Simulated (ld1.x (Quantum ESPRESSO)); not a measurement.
# B: generating and testing a TM potential

Aim: build the potential from the settings below, then test how well it stands in for the atom: other configurations, scattering, ghost states and the plane-wave cutoff that it needs.

The numbers are computed with ld1.x (Quantum ESPRESSO) 7.5 (PBE, scalar-relativistic, spin-unpolarised reference atom).

## 1. The atom and the settings

The settings as typed:

```
element                 : boron (B, Z = 5)
type                    : norm-conserving Troullier–Martins (Kleinman–Bylander form)
frozen core             : [He]
valence charge          : 3
reference configuration : 2s2 2p1
partial waves           : 2s (bound): rc 0.78 bohr; 3d channel at 0.35 Ry: rc 3.95 bohr; 2p (bound): rc 4.10 bohr
local potential         : the p channel
core correction         : a·sin(br)/r model core inside 0.60 bohr
```

## 2. The generation run

B.in

```
 &input
   title='B', zed=5., rel=1, dft='PBE', iswitch=3,
   config='[He] 2s2 2p1 3d-2',
   nld=3, rlderiv=4.45, eminld=-3.0, emaxld=5.0, deld=0.02
 /
 &inputp
   pseudotype=2, tm=.true., lloc=1,
   nlcc=.true., rcore=0.60,
   file_pseudopw='B.UPF', file_wfcaegen='ae.wfc', file_wfcncgen='nc.wfc', file_beta='beta', file_chi='chi'
 /
3
2S  1  0   2.00   0.00  0.78  0.78  0.0
3D  3  2  -2.00   0.35  3.95  3.95  0.0
2P  2  1   1.00   0.00  4.10  4.10  0.0
 &test
   configts(1)='2s2 2p1'
 /
```

Launch:

```console
ld1.x < B.in > B.out
```

The output, B.out (without the banner and most projector matrices):

```text
     Program LD1 v.7.5
     --------------------------- All-electron run ----------------------------

     B
     scalar relativistic calculation

     atomic number is  5.00
     dft =PBE   lsd =0 sic =0 latt =0  beta=0.20 tr2=1.0E-14
     Exchange-correlation= PBE
                           (   1   4   3   4   0   0   0)
     mesh =1059 r(mesh) = 101.04461 a.u. xmin = -7.00 dx = 0.01250
     1 Ry =  13.60569312 eV, c = 137.03599908

     n l     nl                  e(Ry)          e(Ha)          e(eV)
     1 0     1S 1( 2.00)       -13.2731        -6.6366      -180.5900
     2 0     2S 1( 2.00)        -0.6941        -0.3470        -9.4431
     2 1     2P 1( 1.00)        -0.2651        -0.1326        -3.6070

     final scf error:  7.5E-15 reached in  32 iterations

     Etot =     -49.206684 Ry,     -24.603342 Ha,    -669.491037 eV

     Ekin =      49.037301 Ry,      24.518651 Ha,     667.186471 eV
     Encl =    -113.771076 Ry,     -56.885538 Ha,   -1547.934352 eV
     Eh   =      23.125741 Ry,      11.562870 Ha,     314.641731 eV
     Exc  =      -7.598649 Ry,      -3.799325 Ha,    -103.384887 eV

     normalization and overlap integrals

     s(1S/1S) =  1.000000  <r> =   0.3294  <r2> =    0.1474  r(max) =   0.2103
     s(2S/2S) =  1.000000  <r> =   1.9516  <r2> =    4.5978  r(max) =   1.5152
     s(2P/2P) =  1.000000  <r> =   2.3015  <r2> =    6.8902  r(max) =   1.5731

     ------------------------ End of All-electron run ------------------------

     --------------------- Generating NC pseudopotential ---------------------

      Generating local pot.: lloc=1, matching radius rcloc =   4.1000

      Computing core charge for nlcc:

       r > 0.60 : true rho core
       r < 0.60 : rho core = a sin(br)/r    a=   3.58  b=   4.30

      Integrated core pseudo-charge :   0.72

      Wfc   2S  rcut= 0.771  Using Troullier-Martins method

      Wfc   3D  rcut= 3.918  Using Troullier-Martins method

     ------------------- End of pseudopotential generation -------------------

     [... the all-electron block is printed once more ...]


     Computing logarithmic derivative in   4.46751
     Computing logarithmic derivative in   4.46751
     Computing the partial wave expansion
     R is outside the sphere for l=    0 j= 0.00
       no projector for channel:   1
     R is outside the sphere for l=    2 j= 0.00

     ---------------------- Testing the pseudopotential ----------------------

     B
     scalar relativistic calculation

     atomic number is  5.00   valence charge is  3.00
     dft =PBE   lsd =0 sic =0 latt =0  beta=0.20 tr2=1.0E-14
     mesh =1059 r(mesh) = 101.04461 xmin = -7.00 dx = 0.01250

     n l     nl             e AE (Ry)        e PS (Ry)    De AE-PS (Ry)
     1 0     2S   1( 2.00)       -0.69405       -0.69404       -0.00002
     2 1     2P   1( 1.00)       -0.26511       -0.26511        0.00000

     eps = 9.9E-15  iter = 10

     Etot =     -49.206684 Ry,     -24.603342 Ha,    -669.491037 eV
     Etotps =    -6.107089 Ry,      -3.053545 Ha,     -83.091181 eV

     Ekin =       2.954235 Ry,       1.477118 Ha,      40.194416 eV
     Encl =     -10.569171 Ry,      -5.284586 Ha,    -143.800904 eV
     Ehrt =       3.908038 Ry,       1.954019 Ha,      53.171561 eV
     Ecxc =      -2.655717 Ry,      -1.327858 Ha,     -36.132864 eV
     (Ecc =      -0.973234 Ry,      -0.486617 Ha,     -13.241526 eV)
     Epseu=       0.255526 Ry,       0.127763 Ha,       3.476610 eV

     ---------------------- End of pseudopotential test ----------------------
```

It took 0.97 s on 1 thread of Neoverse-V1, shared host. This counts the later configuration tests of the new file too.

All-electron and pseudo partial waves u(r) = r·R(r), from the program's wave files:

```tsv
r (bohr)	2p AE	2p PS
0.205	0.0903	0.0242
0.410	0.2400	0.0932
0.615	0.3754	0.1967
0.820	0.4793	0.3193
1.025	0.5541	0.4429
1.230	0.6008	0.5507
1.435	0.6232	0.6300
1.640	0.6266	0.6748
1.845	0.6157	0.6856
2.050	0.5950	0.6686
2.255	0.5677	0.6324
2.460	0.5363	0.5858
2.665	0.5028	0.5362
2.870	0.4685	0.4882
3.075	0.4346	0.4445
3.280	0.4017	0.4057
3.485	0.3701	0.3713
3.690	0.3402	0.3404
3.895	0.3122	0.3122
4.100	0.2859	0.2859
4.305	0.2615	0.2615
4.510	0.2389	0.2389
4.715	0.2179	0.2179
4.920	0.1986	0.1986
5.125	0.1808	0.1808
5.330	0.1644	0.1644
```

## 3. Testing the new file in other configurations

B.test.in

```
 &input
   title='B', zed=5., rel=1, dft='PBE', iswitch=2,
   config='[He] 2s2 2p1 3d-2'
 /
 &test
   file_pseudo='B.UPF', nconf=8,
   configts(1)='2s2 2p1',
   configts(2)='2s2 2p0',
   configts(3)='2s1 2p0',
   configts(4)='2s2 2p0.5',
   configts(5)='2s0 2p3',
   configts(6)='2s1 2p1',
   configts(7)='2s1 2p2',
   configts(8)='2s2 2p1.3'
 /
```

Launch:

```console
ld1.x < B.test.in > B.test.out
```

B.test.out, the pseudopotential blocks, each with the warnings that came before it:

```text
     ---------------------- Testing the pseudopotential ----------------------

     B
     scalar relativistic calculation

     atomic number is  5.00   valence charge is  3.00
     dft =PBE   lsd =0 sic =0 latt =0  beta=0.20 tr2=1.0E-14
     mesh =1059 r(mesh) = 101.04461 xmin = -7.00 dx = 0.01250

     n l     nl             e AE (Ry)        e PS (Ry)    De AE-PS (Ry)
     1 0     2S   1( 2.00)       -0.69405       -0.69404       -0.00002
     2 1     2P   1( 1.00)       -0.26511       -0.26511        0.00000

     eps = 9.9E-15  iter = 10

     Etot =     -49.206684 Ry,     -24.603342 Ha,    -669.491038 eV
     Etotps =    -6.107089 Ry,      -3.053545 Ha,     -83.091181 eV

     Ekin =       2.954235 Ry,       1.477118 Ha,      40.194416 eV
     Encl =     -10.569171 Ry,      -5.284586 Ha,    -143.800904 eV
     Ehrt =       3.908038 Ry,       1.954019 Ha,      53.171561 eV
     Ecxc =      -2.655717 Ry,      -1.327858 Ha,     -36.132864 eV
     (Ecc =      -0.973234 Ry,      -0.486617 Ha,     -13.241526 eV)
     Epseu=       0.255526 Ry,       0.127763 Ha,       3.476610 eV

     ---------------------- End of pseudopotential test ----------------------

     Warning: n=1, l=0 expected 0 nodes, found 1
     ---------------------- Testing the pseudopotential ----------------------

     B
     scalar relativistic calculation

     atomic number is  5.00   valence charge is  3.00
     dft =PBE   lsd =0 sic =0 latt =0  beta=0.20 tr2=1.0E-14
     mesh =1059 r(mesh) = 101.04461 xmin = -7.00 dx = 0.01250

     n l     nl             e AE (Ry)        e PS (Ry)    De AE-PS (Ry)
     1 0     2S   1( 2.00)       -1.43403       -1.40498       -0.02905  !
     2 1     2P   1( 0.00)       -0.98227       -0.92777       -0.05450  !

     eps = 8.0E-15  iter = 15

     Etot =     -48.602552 Ry,     -24.301276 Ha,    -661.271411 eV
     Etotps =    -5.521524 Ry,      -2.760762 Ha,     -75.124157 eV
     dEtot_ae =       0.604131 Ry
     dEtot_ps =       0.585565 Ry,   Delta E=       0.018566 Ry

     Ekin =       2.192289 Ry,       1.096145 Ha,      29.827616 eV
     Encl =      -7.861625 Ry,      -3.930812 Ha,    -106.962852 eV
     Ehrt =       2.015574 Ry,       1.007787 Ha,      27.423285 eV
     Ecxc =      -2.164651 Ry,      -1.082325 Ha,     -29.451577 eV
     (Ecc =      -0.973234 Ry,      -0.486617 Ha,     -13.241526 eV)
     Epseu=       0.296888 Ry,       0.148444 Ha,       4.039371 eV

     ---------------------- End of pseudopotential test ----------------------

     ---------------------- Testing the pseudopotential ----------------------

     B
     scalar relativistic calculation

     atomic number is  5.00   valence charge is  3.00
     dft =PBE   lsd =0 sic =0 latt =0  beta=0.20 tr2=1.0E-14
     mesh =1059 r(mesh) = 101.04461 xmin = -7.00 dx = 0.01250

     n l     nl             e AE (Ry)        e PS (Ry)    De AE-PS (Ry)
     1 0     2S   1( 1.00)       -2.31339       -2.27083       -0.04256  !
     2 1     2P   1( 0.00)       -1.87356       -1.72956       -0.14399  !

     eps = 8.8E-15  iter = 15

     Etot =     -46.734041 Ry,     -23.367020 Ha,    -635.849013 eV
     Etotps =    -3.689315 Ry,      -1.844657 Ha,     -50.195685 eV
     dEtot_ae =       2.472643 Ry
     dEtot_ps =       2.417774 Ry,   Delta E=       0.054869 Ry

     Ekin =       1.302818 Ry,       0.651409 Ha,      17.725736 eV
     Encl =      -4.177487 Ry,      -2.088744 Ha,     -56.837613 eV
     Ehrt =       0.551240 Ry,       0.275620 Ha,       7.500005 eV
     Ecxc =      -1.543826 Ry,      -0.771913 Ha,     -21.004823 eV
     (Ecc =      -0.973234 Ry,      -0.486617 Ha,     -13.241526 eV)
     Epseu=       0.177941 Ry,       0.088970 Ha,       2.421010 eV

     ---------------------- End of pseudopotential test ----------------------

     ---------------------- Testing the pseudopotential ----------------------

     B
     scalar relativistic calculation

     atomic number is  5.00   valence charge is  3.00
     dft =PBE   lsd =0 sic =0 latt =0  beta=0.20 tr2=1.0E-14
     mesh =1059 r(mesh) = 101.04461 xmin = -7.00 dx = 0.01250

     n l     nl             e AE (Ry)        e PS (Ry)    De AE-PS (Ry)
     1 0     2S   1( 2.00)       -1.03851       -1.03269       -0.00582  !
     2 1     2P   1( 0.50)       -0.59442       -0.58020       -0.01422  !

     eps = 2.9E-15  iter = 10

     Etot =     -48.994466 Ry,     -24.497233 Ha,    -666.603665 eV
     Etotps =    -5.897509 Ry,      -2.948754 Ha,     -80.239694 eV
     dEtot_ae =       0.212218 Ry
     dEtot_ps =       0.209580 Ry,   Delta E=       0.002637 Ry

     Ekin =       2.635460 Ry,       1.317730 Ha,      35.857263 eV
     Encl =      -9.311540 Ry,      -4.655770 Ha,    -126.689952 eV
     Ehrt =       2.924624 Ry,       1.462312 Ha,      39.791531 eV
     Ecxc =      -2.420866 Ry,      -1.210433 Ha,     -32.937567 eV
     (Ecc =      -0.973234 Ry,      -0.486617 Ha,     -13.241526 eV)
     Epseu=       0.274814 Ry,       0.137407 Ha,       3.739031 eV

     ---------------------- End of pseudopotential test ----------------------

     ---------------------- Testing the pseudopotential ----------------------

     B
     scalar relativistic calculation

     atomic number is  5.00   valence charge is  3.00
     dft =PBE   lsd =0 sic =0 latt =0  beta=0.20 tr2=1.0E-14
     mesh =1059 r(mesh) = 101.04461 xmin = -7.00 dx = 0.01250

     n l     nl             e AE (Ry)        e PS (Ry)    De AE-PS (Ry)
     1 0     2S   1( 0.00)       -0.75829       -0.79717        0.03888  !
     2 1     2P   1( 3.00)       -0.32646       -0.34901        0.02255  !

     eps = 8.1E-16  iter = 12

     Etot =     -48.345216 Ry,     -24.172608 Ha,    -657.770177 eV
     Etotps =    -5.229531 Ry,      -2.614765 Ha,     -71.151393 eV
     dEtot_ae =       0.861467 Ry
     dEtot_ps =       0.877558 Ry,   Delta E=      -0.016091 Ry

     Ekin =       3.533115 Ry,       1.766557 Ha,      48.070473 eV
     Encl =      -9.874792 Ry,      -4.937396 Ha,    -134.353396 eV
     Ehrt =       3.613473 Ry,       1.806737 Ha,      49.163811 eV
     Ecxc =      -2.501327 Ry,      -1.250663 Ha,     -34.032281 eV
     (Ecc =      -0.973234 Ry,      -0.486617 Ha,     -13.241526 eV)

     ---------------------- End of pseudopotential test ----------------------

     ---------------------- Testing the pseudopotential ----------------------

     B
     scalar relativistic calculation

     atomic number is  5.00   valence charge is  3.00
     dft =PBE   lsd =0 sic =0 latt =0  beta=0.20 tr2=1.0E-14
     mesh =1059 r(mesh) = 101.04461 xmin = -7.00 dx = 0.01250

     n l     nl             e AE (Ry)        e PS (Ry)    De AE-PS (Ry)
     1 0     2S   1( 1.00)       -1.43999       -1.46192        0.02193  !
     2 1     2P   1( 1.00)       -0.98910       -0.97809       -0.01101  !

     eps = 9.7E-15  iter = 10

     Etot =     -48.151191 Ry,     -24.075596 Ha,    -655.130332 eV
     Etotps =    -5.040976 Ry,      -2.520488 Ha,     -68.585979 eV
     dEtot_ae =       1.055492 Ry
     dEtot_ps =       1.066113 Ry,   Delta E=      -0.010620 Ry

     Ekin =       2.497449 Ry,       1.248724 Ha,      33.979520 eV
     Encl =      -7.508879 Ry,      -3.754439 Ha,    -102.163499 eV
     Ehrt =       1.891962 Ry,       0.945981 Ha,      25.741455 eV
     Ecxc =      -2.074288 Ry,      -1.037144 Ha,     -28.222124 eV
     (Ecc =      -0.973234 Ry,      -0.486617 Ha,     -13.241526 eV)
     Epseu=       0.152779 Ry,       0.076390 Ha,       2.078669 eV

     ---------------------- End of pseudopotential test ----------------------

     ---------------------- Testing the pseudopotential ----------------------

     B
     scalar relativistic calculation

     atomic number is  5.00   valence charge is  3.00
     dft =PBE   lsd =0 sic =0 latt =0  beta=0.20 tr2=1.0E-14
     mesh =1059 r(mesh) = 101.04461 xmin = -7.00 dx = 0.01250

     n l     nl             e AE (Ry)        e PS (Ry)    De AE-PS (Ry)
     1 0     2S   1( 1.00)       -0.72916       -0.74794        0.01878  !
     2 1     2P   1( 2.00)       -0.29827       -0.30905        0.01078  !

     eps = 3.5E-16  iter = 12

     Etot =     -48.776654 Ry,     -24.388327 Ha,    -663.640180 eV
     Etotps =    -5.673080 Ry,      -2.836540 Ha,     -77.186183 eV
     dEtot_ae =       0.430030 Ry
     dEtot_ps =       0.434009 Ry,   Delta E=      -0.003979 Ry

     Ekin =       3.232270 Ry,       1.616135 Ha,      43.977267 eV
     Encl =     -10.211162 Ry,      -5.105581 Ha,    -138.929937 eV
     Ehrt =       3.746528 Ry,       1.873264 Ha,      50.974108 eV
     Ecxc =      -2.573630 Ry,      -1.286815 Ha,     -35.016014 eV
     (Ecc =      -0.973234 Ry,      -0.486617 Ha,     -13.241526 eV)
     Epseu=       0.132914 Ry,       0.066457 Ha,       1.808394 eV

     ---------------------- End of pseudopotential test ----------------------

     ---------------------- Testing the pseudopotential ----------------------

     B
     scalar relativistic calculation

     atomic number is  5.00   valence charge is  3.00
     dft =PBE   lsd =0 sic =0 latt =0  beta=0.20 tr2=1.0E-14
     mesh =1059 r(mesh) = 101.04461 xmin = -7.00 dx = 0.01250

     n l     nl             e AE (Ry)        e PS (Ry)    De AE-PS (Ry)
     1 0     2S   1( 2.00)       -0.51890       -0.51680       -0.00210
     2 1     2P   1( 1.30)       -0.10161       -0.10169        0.00008

     eps = 1.4E-16  iter = 13

     Etot =     -49.260950 Ry,     -24.630475 Ha,    -670.229365 eV
     Etotps =    -6.161475 Ry,      -3.080738 Ha,     -83.831138 eV
     dEtot_ae =      -0.054266 Ry
     dEtot_ps =      -0.054386 Ry,   Delta E=       0.000120 Ry

     Ekin =       3.074348 Ry,       1.537174 Ha,      41.828630 eV
     Encl =     -11.193536 Ry,      -5.596768 Ha,    -152.295822 eV
     Ehrt =       4.485803 Ry,       2.242901 Ha,      61.032458 eV
     Ecxc =      -2.774270 Ry,      -1.387135 Ha,     -37.745865 eV
     (Ecc =      -0.973234 Ry,      -0.486617 Ha,     -13.241526 eV)
     Epseu=       0.246181 Ry,       0.123090 Ha,       3.349461 eV

     ---------------------- End of pseudopotential test ----------------------
```

Energies count from the reference configuration 2s2 2p1; the error is all-electron less pseudo. A star marks tests that logged a warning.

| valence configuration | charge | ΔE all-electron (eV) | error AE − PS (meV) |
| --- | --- | --- | --- |
| 2s2 2p0 * | +1 | 8.220 | +253 |
| 2s1 2p0 | +2 | 33.642 | +747 |
| 2s2 2p0.5 | +0.5 | 2.887 | +36 |
| 2s0 2p3 | 0 | 11.721 | -219 |
| 2s1 2p1 | +1 | 14.361 | -144 |
| 2s1 2p2 | 0 | 5.851 | -54 |
| 2s2 2p1.3 | -0.3 | -0.738 | +1.6 |

## 4. Scattering by logarithmic derivatives

Taken from the files of the generation run. The phase is arctan(r·u′/u) with u = r·R, unwrapped, with energies in Ry. A pole is an energy at which the radial function vanishes at the test radius. The pseudo phase is shifted by a multiple of π to meet the all-electron one at the reference energy. Levels narrower than the energy grid can be missing from the poles. The last column is the largest difference on the grid between −1 and +1 Ry.

| channel | radius (bohr) | reference (Ry) | poles AE | poles PS | window around the reference with phases within 0.05 rad (Ry) | largest difference near zero (rad) |
| --- | --- | --- | --- | --- | --- | --- |
| s | 4.47 | -0.69 | -0.66, 1.19, 4.05 | -0.66, 1.18, 3.24 | below -0.1 | 0.402 |
| p | 4.47 | -0.27 | -0.19, 1.36, 3.94 | -0.19, 1.76, 4.64 | below 0.1 | 0.944 |
| d | 4.47 | 0.35 | 1.02, 3.11 | 0.93, 2.28 | below 0.9 | 0.035 |

Phases (rad) along the scan:

```tsv
E (Ry)	p AE	p PS	d AE	d PS
-3.00	1.440	1.440	1.445	1.445
-2.52	1.427	1.428	1.434	1.434
-2.04	1.411	1.411	1.420	1.420
-1.56	1.386	1.387	1.400	1.400
-1.08	1.343	1.346	1.371	1.370
-0.60	1.229	1.238	1.318	1.317
-0.12	-1.715	-1.698	1.186	1.184
0.36	-2.412	-2.139	0.160	0.160
0.84	-4.442	-4.093	-1.464	-1.498
1.32	-4.700	-4.590	-1.703	-2.126
1.80	-4.833	-4.720	-2.317	-4.564
2.28	-5.162	-4.821	-4.450	-4.712
2.76	-7.439	-5.052	-4.650	-4.791
3.24	-7.744	-7.263	-4.732	-4.890
3.72	-7.828	-7.715	-4.810	-5.190
4.20	-7.883	-7.807	-4.990	-7.178
4.68	-7.944	-7.858	-7.097	-7.656
```

## 5. Plane-wave convergence, by spherical Bessel functions

A separate test, outside the generator: the pseudo-atom's Hamiltonian at the reference potential is diagonalised in spherical Bessel functions j_l(qr) that vanish at 20 bohr, with q² up to the cutoff.

All-electron valence levels (Ry): 2s -0.6940, 2p -0.2651. The lowest levels of each channel (Ry) by cutoff; the last column sums, over occupied levels, occupation times the distance from the level at 400 Ry. A positive value at high cutoff is not a bound level.

```tsv
cutoff (Ry)	s #1	d #1	p #1	f #1	Σ f·Δε (mRy)
8	-0.1966	0.0662	-0.2630	0.1130	996.0
18	-0.2242	0.0662	-0.2651	0.1130	938.8
35	-0.2434	0.0662	-0.2651	0.1130	900.5
55	-0.3842	0.0662	-0.2651	0.1130	618.7
90	-0.6116	0.0662	-0.2651	0.1130	163.9
140	-0.6876	0.0662	-0.2651	0.1130	12.0
160	-0.6914	0.0662	-0.2651	0.1130	4.5
230	-0.6928	0.0662	-0.2651	0.1130	1.6
300	-0.6931	0.0662	-0.2651	0.1130	0.9
400	-0.6936	0.0662	-0.2651	0.1130	0.0
```

The sum stays within 10 mRy from 160 Ry and within 1 mRy from 300 Ry. The sum leaves out empty levels, which can need more. Ghost test: no level below the all-electron spectrum of its channel (s, d, p, f tested).

## 6. Results

| quantity | value |
| --- | --- |
| cutoffs for 10 and 1 mRy, occupied levels | 160 Ry and 300 Ry |
| bound ghosts | none found |
| largest test error (AE − PS) | +747 meV, for 2s1 2p0 |
| largest phase difference near zero energy, channels read | 0.944 rad |

What this shows: The worst unpolarised test, 2s1 2p0, is off by 747 meV on 33.6 eV; by total energies transferability rates as poor. By its cutoff, 160 Ry for the looser tolerance, it is very hard. The slowest occupied level is 2s: taken alone it needs 200 Ry to come within 1 mRy, against 10 Ry for 2p. The Bessel-basis test finds no level below the valence levels. Near zero energy the largest phase difference among the channels read is 0.94 rad, in the p channel. These are tests on the free atom; a crystal test is still owed.
